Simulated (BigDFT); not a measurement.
Cl2SiH2 in BigDFT: the effect of potentials

The system is Cl2SiH2, in a box.

```
Cl Si H
1.0
    12.00000    0.00000    0.00000
     0.00000   12.00000    0.00000
     0.00000    0.00000   12.00000
Cl Si H
2 1 2
Direct
  0.39630 0.47779 0.62560
  0.41901 0.60793 0.37779
  0.49776 0.50290 0.48322
  0.51358 0.39529 0.42860
  0.60518 0.55652 0.52397
```

The cell isn't the ideal one: atoms moved at random, drawn with an rms of 0.05 Å.

Alike in all runs:

| Quantity | Value |
| --- | --- |
| Program | BigDFT 1.9.6 |
| Task | single point |
| Functional | PBE |
| Grid spacing | 0.28 bohr |
| Occupations | fixed |
| Spin | no spin polarisation |

| potentials | largest force (eV/Å) |
| --- | --- |
| GTH-PBE usual | 1.51 |
| UZH-GTH-PBE usual | 1.50 |
| GTH-PADE usual | ? |
| UZH-GTH-PBE0 usual | 1.49 |
| UZH-GTH-SCAN usual | 1.50 |
| GTH-BLYP usual | 1.50 |
| GTH-BP usual | 1.50 |

Q: What does the run with potentials GTH-PADE usual give?

A: Largest force 1.45 eV/Å.

Caveats: boundaries are free: the box only frames the coordinates; the potentials were made for another functional, which shifts forces and pressure (some runs).

Timing: 7 timed runs behind this needed 2.3 to 2.4 min of wall time each (median 2.4 min), on one thread of Intel Xeon Platinum 8259CL (Skylake/Cascade Lake). Launch command: `OMP_NUM_THREADS=1 bigdft`. The hosts were shared with other jobs.
